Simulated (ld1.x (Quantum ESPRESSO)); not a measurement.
# Pseudopotential generation for Tc: TM, PBEsol, part 2 of 2

Aim: build the potential from the settings below, then test how well it stands in for the atom: other configurations, scattering, ghost states and the plane-wave cutoff that it needs.

ld1.x (Quantum ESPRESSO) 7.5; PBEsol, scalar-relativistic. Earlier steps stand in the parts before.

## (3) Testing the new file in other configurations

Tc.test.in reads:

```
 &input
   title='Tc', zed=43., rel=1, dft='PBESOL', iswitch=2,
   config='[Kr] 4d5 5s2 5p0'
 /
 &test
   file_pseudo='Tc.UPF', nconf=8,
   configts(1)='4s2 4p6 4d5 5s2 5p0',
   configts(2)='4s2 4p6 4d5 5s1 5p0',
   configts(3)='4s2 4p6 4d5 5s0 5p0',
   configts(4)='4s2 4p6 4d4 5s0 5p0',
   configts(5)='4s1 4p6 4d5 5s2 5p0',
   configts(6)='4s2 4p6 4d4 5s2 5p0',
   configts(7)='4s2 4p5 4d5 5s2 5p0',
   configts(8)='4s2 4p6 4d6 5s1 5p0'
 /
```

The run is started by

```
$ ld1.x < Tc.test.in > Tc.test.out
```

Tc.test.out, the pseudopotential blocks, each with the warnings that came before it:

```text
     Warning: convergence not achieved
     ---------------------- Testing the pseudopotential ----------------------

     Tc
     scalar relativistic calculation

     atomic number is 43.00   valence charge is 15.00
     dft =PBESOL   lsd =0 sic =0 latt =0  beta=0.20 tr2=1.0E-14
     mesh =1231 r(mesh) = 100.86670 xmin = -7.00 dx = 0.01250

     n l     nl             e AE (Ry)        e PS (Ry)    De AE-PS (Ry)
     1 0     4S   1( 2.00)       -5.38861       -5.38866        0.00005
     2 1     4P   1( 6.00)       -3.32950       -3.32954        0.00004
     3 2     4D   1( 5.00)       -0.49027       -0.49027        0.00000
     2 0     5S   1( 2.00)       -0.37346       -0.38470        0.01124  !
     3 1     5P   1( 0.00)       -0.10128       -0.10421        0.00293

     eps = 3.8E-13  iter =201

     Etot =   -8566.688916 Ry,   -4283.344458 Ha, -116555.740469 eV
     Etotps =  -160.998341 Ry,     -80.499171 Ha,   -2190.494023 eV

     Ekin =      53.003413 Ry,      26.501706 Ha,     721.148170 eV
     Encl =    -326.472411 Ry,    -163.236205 Ha,   -4441.883433 eV
     Ehrt =     132.235790 Ry,      66.117895 Ha,    1799.159584 eV
     Ecxc =     -16.950423 Ry,      -8.475211 Ha,    -230.622250 eV
     Epseu=      -2.814711 Ry,      -1.407356 Ha,     -38.296094 eV

     ---------------------- End of pseudopotential test ----------------------

     Warning: convergence not achieved
     ---------------------- Testing the pseudopotential ----------------------

     Tc
     scalar relativistic calculation

     atomic number is 43.00   valence charge is 15.00
     dft =PBESOL   lsd =0 sic =0 latt =0  beta=0.20 tr2=1.0E-14
     mesh =1231 r(mesh) = 100.86670 xmin = -7.00 dx = 0.01250

     n l     nl             e AE (Ry)        e PS (Ry)    De AE-PS (Ry)
     1 0     4S   1( 2.00)       -5.94560       -5.95387        0.00828  !
     2 1     4P   1( 6.00)       -3.88753       -3.89542        0.00789  !
     3 2     4D   1( 5.00)       -1.03749       -1.04397        0.00648  !
     2 0     5S   1( 1.00)       -0.84008       -0.85810        0.01802  !
     3 1     5P   1( 0.00)       -0.50251       -0.51074        0.00822  !

     eps = 4.1E-13  iter =201

     Etot =   -8566.086543 Ry,   -4283.043271 Ha, -116547.544766 eV
     Etotps =  -160.381330 Ry,     -80.190665 Ha,   -2182.099152 eV
     dEtot_ae =       0.602373 Ry
     dEtot_ps =       0.617012 Ry,   Delta E=      -0.014639 Ry

     Ekin =      53.118019 Ry,      26.559010 Ha,     722.707467 eV
     Encl =    -318.159643 Ry,    -159.079821 Ha,   -4328.782462 eV
     Ehrt =     124.118355 Ry,      62.059178 Ha,    1688.716254 eV
     Ecxc =     -16.592923 Ry,      -8.296462 Ha,    -225.758219 eV
     Epseu=      -2.865138 Ry,      -1.432569 Ha,     -38.982191 eV

     ---------------------- End of pseudopotential test ----------------------

     ---------------------- Testing the pseudopotential ----------------------

     Tc
     scalar relativistic calculation

     atomic number is 43.00   valence charge is 15.00
     dft =PBESOL   lsd =0 sic =0 latt =0  beta=0.20 tr2=1.0E-14
     mesh =1231 r(mesh) = 100.86670 xmin = -7.00 dx = 0.01250

     n l     nl             e AE (Ry)        e PS (Ry)    De AE-PS (Ry)
     1 0     4S   1( 2.00)       -6.58101       -6.59979        0.01878  !
     2 1     4P   1( 6.00)       -4.52292       -4.54067        0.01775  !
     3 2     4D   1( 5.00)       -1.65310       -1.66748        0.01438  !
     2 0     5S   1( 0.00)       -1.34717       -1.37379        0.02662  !
     3 1     5P   1( 0.00)       -0.95185       -0.96727        0.01542  !

     eps = 4.9E-15  iter =106

     Etot =   -8564.995815 Ry,   -4282.497908 Ha, -116532.704661 eV
     Etotps =  -159.268320 Ry,     -79.634160 Ha,   -2166.955883 eV
     dEtot_ae =       1.693101 Ry
     dEtot_ps =       1.730021 Ry,   Delta E=      -0.036921 Ry

     Ekin =      53.122870 Ry,      26.561435 Ha,     722.773464 eV
     Encl =    -308.689330 Ry,    -154.344665 Ha,   -4199.932301 eV
     Ehrt =     115.459313 Ry,      57.729656 Ha,    1570.903979 eV
     Ecxc =     -16.219880 Ry,      -8.109940 Ha,    -220.682706 eV
     Epseu=      -2.941292 Ry,      -1.470646 Ha,     -40.018319 eV

     ---------------------- End of pseudopotential test ----------------------

     Warning: convergence not achieved
     ---------------------- Testing the pseudopotential ----------------------

     Tc
     scalar relativistic calculation

     atomic number is 43.00   valence charge is 15.00
     dft =PBESOL   lsd =0 sic =0 latt =0  beta=0.20 tr2=1.0E-14
     mesh =1231 r(mesh) = 100.86670 xmin = -7.00 dx = 0.01250

     n l     nl             e AE (Ry)        e PS (Ry)    De AE-PS (Ry)
     1 0     4S   1( 2.00)       -7.61358       -7.63216        0.01858  !
     2 1     4P   1( 6.00)       -5.53615       -5.55431        0.01816  !
     3 2     4D   1( 4.00)       -2.58222       -2.59786        0.01564  !
     2 0     5S   1( 0.00)       -2.02983       -2.06626        0.03644  !
     3 1     5P   1( 0.00)       -1.55725       -1.58098        0.02374  !

     eps = 7.8E-13  iter =201

     Etot =   -8562.887121 Ry,   -4281.443561 Ha, -116504.014420 eV
     Etotps =  -157.144368 Ry,     -78.572184 Ha,   -2138.058051 eV
     dEtot_ae =       3.801794 Ry
     dEtot_ps =       3.853973 Ry,   Delta E=      -0.052178 Ry

     Ekin =      50.755538 Ry,      25.377769 Ha,     690.564281 eV
     Encl =    -292.555485 Ry,    -146.277742 Ha,   -3980.420146 eV
     Ehrt =     102.839241 Ry,      51.419620 Ha,    1399.199150 eV
     Ecxc =     -15.284079 Ry,      -7.642040 Ha,    -207.950495 eV
     Epseu=      -2.899583 Ry,      -1.449792 Ha,     -39.450841 eV

     ---------------------- End of pseudopotential test ----------------------

     Warning: convergence not achieved
     ---------------------- Testing the pseudopotential ----------------------

     Tc
     scalar relativistic calculation

     atomic number is 43.00   valence charge is 15.00
     dft =PBESOL   lsd =0 sic =0 latt =0  beta=0.20 tr2=1.0E-14
     mesh =1231 r(mesh) = 100.86670 xmin = -7.00 dx = 0.01250

     n l     nl             e AE (Ry)        e PS (Ry)    De AE-PS (Ry)
     1 0     4S   1( 1.00)       -6.38709       -6.38329       -0.00380
     2 1     4P   1( 6.00)       -4.29504       -4.29142       -0.00362
     3 2     4D   1( 5.00)       -1.33610       -1.33194       -0.00415
     2 0     5S   1( 2.00)       -0.94880       -0.96830        0.01950  !
     3 1     5P   1( 0.00)       -0.57350       -0.58210        0.00860  !

     eps = 1.4E-12  iter =201

     Etot =   -8560.817454 Ry,   -4280.408727 Ha, -116475.855154 eV
     Etotps =  -155.126640 Ry,     -77.563320 Ha,   -2110.605453 eV
     dEtot_ae =       5.871462 Ry
     dEtot_ps =       5.871702 Ry,   Delta E=      -0.000239 Ry

     Ekin =      55.420372 Ry,      27.710186 Ha,     754.032568 eV
     Encl =    -310.584912 Ry,    -155.292456 Ha,   -4225.723007 eV
     Ehrt =     119.301379 Ry,      59.650689 Ha,    1623.177947 eV
     Ecxc =     -15.961903 Ry,      -7.980952 Ha,    -217.172759 eV
     Epseu=      -3.301574 Ry,      -1.650787 Ha,     -44.920203 eV

     ---------------------- End of pseudopotential test ----------------------

     ---------------------- Testing the pseudopotential ----------------------

     Tc
     scalar relativistic calculation

     atomic number is 43.00   valence charge is 15.00
     dft =PBESOL   lsd =0 sic =0 latt =0  beta=0.20 tr2=1.0E-14
     mesh =1231 r(mesh) = 100.86670 xmin = -7.00 dx = 0.01250

     n l     nl             e AE (Ry)        e PS (Ry)    De AE-PS (Ry)
     1 0     4S   1( 2.00)       -6.22872       -6.22492       -0.00380
     2 1     4P   1( 6.00)       -4.15563       -4.15279       -0.00284
     3 2     4D   1( 4.00)       -1.24756       -1.24647       -0.00109
     2 0     5S   1( 2.00)       -0.93407       -0.95158        0.01752  !
     3 1     5P   1( 0.00)       -0.56737       -0.57492        0.00755  !

     eps = 6.6E-16  iter =153

     Etot =   -8565.832361 Ry,   -4282.916181 Ha, -116544.086449 eV
     Etotps =  -160.142116 Ry,     -80.071058 Ha,   -2178.844485 eV
     dEtot_ae =       0.856555 Ry
     dEtot_ps =       0.856225 Ry,   Delta E=       0.000329 Ry

     Ekin =      51.271161 Ry,      25.635581 Ha,     697.579684 eV
     Encl =    -313.339368 Ry,    -156.669684 Ha,   -4263.199279 eV
     Ehrt =     120.856204 Ry,      60.428102 Ha,    1644.332418 eV
     Ecxc =     -16.178933 Ry,      -8.089466 Ha,    -220.125594 eV
     Epseu=      -2.751180 Ry,      -1.375590 Ha,     -37.431714 eV

     ---------------------- End of pseudopotential test ----------------------

     Warning: convergence not achieved
     ---------------------- Testing the pseudopotential ----------------------

     Tc
     scalar relativistic calculation

     atomic number is 43.00   valence charge is 15.00
     dft =PBESOL   lsd =0 sic =0 latt =0  beta=0.20 tr2=1.0E-14
     mesh =1231 r(mesh) = 100.86670 xmin = -7.00 dx = 0.01250

     n l     nl             e AE (Ry)        e PS (Ry)    De AE-PS (Ry)
     1 0     4S   1( 2.00)       -6.35238       -6.34893       -0.00345
     2 1     4P   1( 5.00)       -4.26569       -4.26229       -0.00340
     3 2     4D   1( 5.00)       -1.31974       -1.31672       -0.00302
     2 0     5S   1( 2.00)       -0.94832       -0.96740        0.01907  !
     3 1     5P   1( 0.00)       -0.57366       -0.58199        0.00833  !

     eps = 1.4E-13  iter =201

     Etot =   -8562.906825 Ry,   -4281.453412 Ha, -116504.282495 eV
     Etotps =  -157.215902 Ry,     -78.607951 Ha,   -2139.031312 eV
     dEtot_ae =       3.782091 Ry
     dEtot_ps =       3.782440 Ry,   Delta E=      -0.000348 Ry

     Ekin =      53.200106 Ry,      26.600053 Ha,     723.824316 eV
     Encl =    -311.062006 Ry,    -155.531003 Ha,   -4232.214196 eV
     Ehrt =     119.602502 Ry,      59.801251 Ha,    1627.274940 eV
     Ecxc =     -15.993926 Ry,      -7.996963 Ha,    -217.608447 eV
     Epseu=      -2.962578 Ry,      -1.481289 Ha,     -40.307925 eV

     ---------------------- End of pseudopotential test ----------------------

     Warning: convergence not achieved
     ---------------------- Testing the pseudopotential ----------------------

     Tc
     scalar relativistic calculation

     atomic number is 43.00   valence charge is 15.00
     dft =PBESOL   lsd =0 sic =0 latt =0  beta=0.20 tr2=1.0E-14
     mesh =1231 r(mesh) = 100.86670 xmin = -7.00 dx = 0.01250

     n l     nl             e AE (Ry)        e PS (Ry)    De AE-PS (Ry)
     1 0     4S   1( 2.00)       -5.16542       -5.17317        0.00775  !
     2 1     4P   1( 6.00)       -3.11710       -3.12398        0.00688  !
     3 2     4D   1( 6.00)       -0.32992       -0.33455        0.00463
     2 0     5S   1( 1.00)       -0.30876       -0.32014        0.01138  !
     3 1     5P   1( 0.00)       -0.06886       -0.07206        0.00320

     eps = 1.7E-12  iter =201

     Etot =   -8566.756227 Ry,   -4283.378114 Ha, -116556.656287 eV
     Etotps =  -161.056717 Ry,     -80.528358 Ha,   -2191.288267 eV
     dEtot_ae =      -0.067311 Ry
     dEtot_ps =      -0.058376 Ry,   Delta E=      -0.008936 Ry

     Ekin =      54.363709 Ry,      27.181855 Ha,     739.655945 eV
     Encl =    -330.219884 Ry,    -165.109942 Ha,   -4492.870406 eV
     Ehrt =     134.948308 Ry,      67.474154 Ha,    1836.065271 eV
     Ecxc =     -17.265979 Ry,      -8.632989 Ha,    -234.915608 eV
     Epseu=      -2.882872 Ry,      -1.441436 Ha,     -39.223470 eV

     ---------------------- End of pseudopotential test ----------------------
```

Excitation and ionisation energies from 4s2 4p6 4d5 5s2 5p0, with the error of the potential. A star marks tests that logged a warning.

| valence configuration | charge | ΔE all-electron (eV) | error AE − PS (meV) |
| --- | --- | --- | --- |
| 4s2 4p6 4d5 5s1 5p0 * | +1 | 8.196 | -199 |
| 4s2 4p6 4d5 5s0 5p0 | +2 | 23.036 | -502 |
| 4s2 4p6 4d4 5s0 5p0 * | +3 | 51.726 | -710 |
| 4s1 4p6 4d5 5s2 5p0 * | +1 | 79.885 | -3.3 |
| 4s2 4p6 4d4 5s2 5p0 | +1 | 11.654 | +4.5 |
| 4s2 4p5 4d5 5s2 5p0 * | +1 | 51.458 | -4.7 |
| 4s2 4p6 4d6 5s1 5p0 * | 0 | -0.916 | -122 |

## (4) Logarithmic derivatives

Taken from the files of the generation run. The phase is arctan(r·u′/u) with u = r·R, unwrapped, with energies in Ry. A pole is an energy at which the radial function vanishes at the test radius. The pseudo phase is shifted by a multiple of π to meet the all-electron one at the reference energy. Levels narrower than the energy grid can be missing from the poles. The last column is the largest difference on the grid between −1 and +1 Ry.

| channel | radius (bohr) | reference (Ry) | poles AE | poles PS | window around the reference with phases within 0.05 rad (Ry) | largest difference near zero (rad) |
| --- | --- | --- | --- | --- | --- | --- |
| s | 2.16 | -5.39 | -5.23 | -5.23, 4.81 | below -0.2 | 0.151 |
| p | 2.16 | -3.33 | -3.02 | -3.02 | below 0.9 | 0.042 |
| d | 2.16 | -0.49 | 0.48 | 0.48 | below 3.6 | 0.001 |

Phases (rad) along the scan:

| E (Ry) | s AE | s PS | p AE | p PS |
| --- | --- | --- | --- | --- |
| -7.00 | 1.345 | 1.345 | 1.370 | 1.369 |
| -6.48 | 1.314 | 1.313 | 1.357 | 1.357 |
| -5.96 | 1.226 | 1.226 | 1.341 | 1.341 |
| -5.44 | -1.138 | -1.138 | 1.318 | 1.318 |
| -4.92 | -1.689 | -1.689 | 1.284 | 1.283 |
| -4.40 | -1.752 | -1.752 | 1.216 | 1.215 |
| -3.88 | -1.787 | -1.788 | 0.972 | 0.970 |
| -3.36 | -1.818 | -1.819 | -1.219 | -1.219 |
| -2.84 | -1.851 | -1.853 | -1.633 | -1.634 |
| -2.32 | -1.892 | -1.894 | -1.727 | -1.728 |
| -1.80 | -1.944 | -1.949 | -1.782 | -1.784 |
| -1.28 | -2.020 | -2.029 | -1.830 | -1.833 |
| -0.76 | -2.140 | -2.159 | -1.882 | -1.887 |
| -0.24 | -2.353 | -2.399 | -1.949 | -1.958 |
| 0.28 | -2.775 | -2.887 | -2.045 | -2.064 |
| 0.80 | -3.460 | -3.611 | -2.203 | -2.246 |
| 1.32 | -4.005 | -4.104 | -2.501 | -2.608 |
| 1.84 | -4.284 | -4.346 | -3.074 | -3.290 |
| 2.36 | -4.433 | -4.477 | -3.752 | -3.932 |
| 2.88 | -4.523 | -4.558 | -4.151 | -4.260 |
| 3.40 | -4.584 | -4.614 | -4.354 | -4.425 |
| 3.92 | -4.628 | -4.657 | -4.468 | -4.523 |
| 4.44 | -4.663 | -4.691 | -4.542 | -4.587 |
| 4.96 | -4.691 | -4.721 | -4.593 | -4.635 |

## (5) Plane-wave convergence, by spherical Bessel functions

This step uses the generator's waves and projectors in a separate script. Basis: spherical Bessel functions vanishing at 20 bohr, q² up to the cutoff; potential fixed at the reference.

All-electron valence levels (Ry): 4p -3.3295, 5p -0.1013, 4d -0.4903, 4s -5.3886, 5s -0.3735. The lowest levels of each channel (Ry) by cutoff; the last column sums, over occupied levels, occupation times the distance from the level at 400 Ry. A positive value at high cutoff is not a bound level.

| cutoff (Ry) | p #1 | p #2 | d #1 | s #1 | s #2 | f #1 | Σ f·Δε (mRy) |
| --- | --- | --- | --- | --- | --- | --- | --- |
| 8 | -2.4667 | -0.0529 | -0.0246 | -4.7042 | -0.3197 | 0.1090 | 9003.8 |
| 15 | -3.2058 | -0.0937 | -0.2346 | -4.8001 | -0.3256 | 0.1090 | 3315.7 |
| 30 | -3.2840 | -0.1030 | -0.4667 | -5.2740 | -0.3683 | 0.1090 | 653.3 |
| 45 | -3.3140 | -0.1036 | -0.4897 | -5.3567 | -0.3819 | 0.1090 | 165.3 |
| 60 | -3.3266 | -0.1041 | -0.4902 | -5.3614 | -0.3823 | 0.1090 | 77.4 |
| 90 | -3.3282 | -0.1042 | -0.4903 | -5.3849 | -0.3842 | 0.1090 | 16.7 |
| 100 | -3.3288 | -0.1042 | -0.4903 | -5.3868 | -0.3845 | 0.1090 | 8.6 |
| 140 | -3.3295 | -0.1042 | -0.4903 | -5.3877 | -0.3846 | 0.1090 | 2.2 |
| 160 | -3.3295 | -0.1042 | -0.4903 | -5.3883 | -0.3847 | 0.1090 | 1.0 |
| 200 | -3.3295 | -0.1042 | -0.4903 | -5.3886 | -0.3847 | 0.1090 | 0.1 |
| 400 | -3.3295 | -0.1042 | -0.4903 | -5.3887 | -0.3847 | 0.1090 | 0.0 |

The sum stays within 10 mRy from 100 Ry and within 1 mRy from 160 Ry. The sum leaves out empty levels, which can need more. Ghost test: no level below the all-electron spectrum of its channel (p, d, s, f tested).

## (6) Results

What follows sums up all 2 parts.

| quantity | value |
| --- | --- |
| cutoffs for 10 and 1 mRy, occupied levels | 100 Ry and 160 Ry |
| bound ghosts | none found |
| largest miss of a reference level | 153 meV (5s) |
| largest test error (AE − PS) | -710 meV, for 4s2 4p6 4d4 5s0 5p0 (one of 6 tests with a warning) |
| largest phase difference near zero energy, channels read | 0.151 rad |

**Reading.** Already in the reference configuration the 5s level is off by 153 meV; it has no partial wave or projector of its own. By total energies transferability is poor: the largest error is 710 meV on 51.7 eV, for 4s2 4p6 4d4 5s0 5p0. That test lies far up in energy; among those under 40 eV, nearer to bonding, the largest error is 502 meV. The potential is hard: the looser tolerance needs 100 Ry. The slowest occupied level is 4s: taken alone it needs 140 Ry to come within 1 mRy, against 100 Ry for 4p. The Bessel-basis test finds no level below the valence levels. Near zero energy the largest phase difference among the channels read is 0.15 rad, in the s channel. These are tests on the free atom; a crystal test is still owed.

The run behind this took 4.8 s on one thread (processor not recorded).
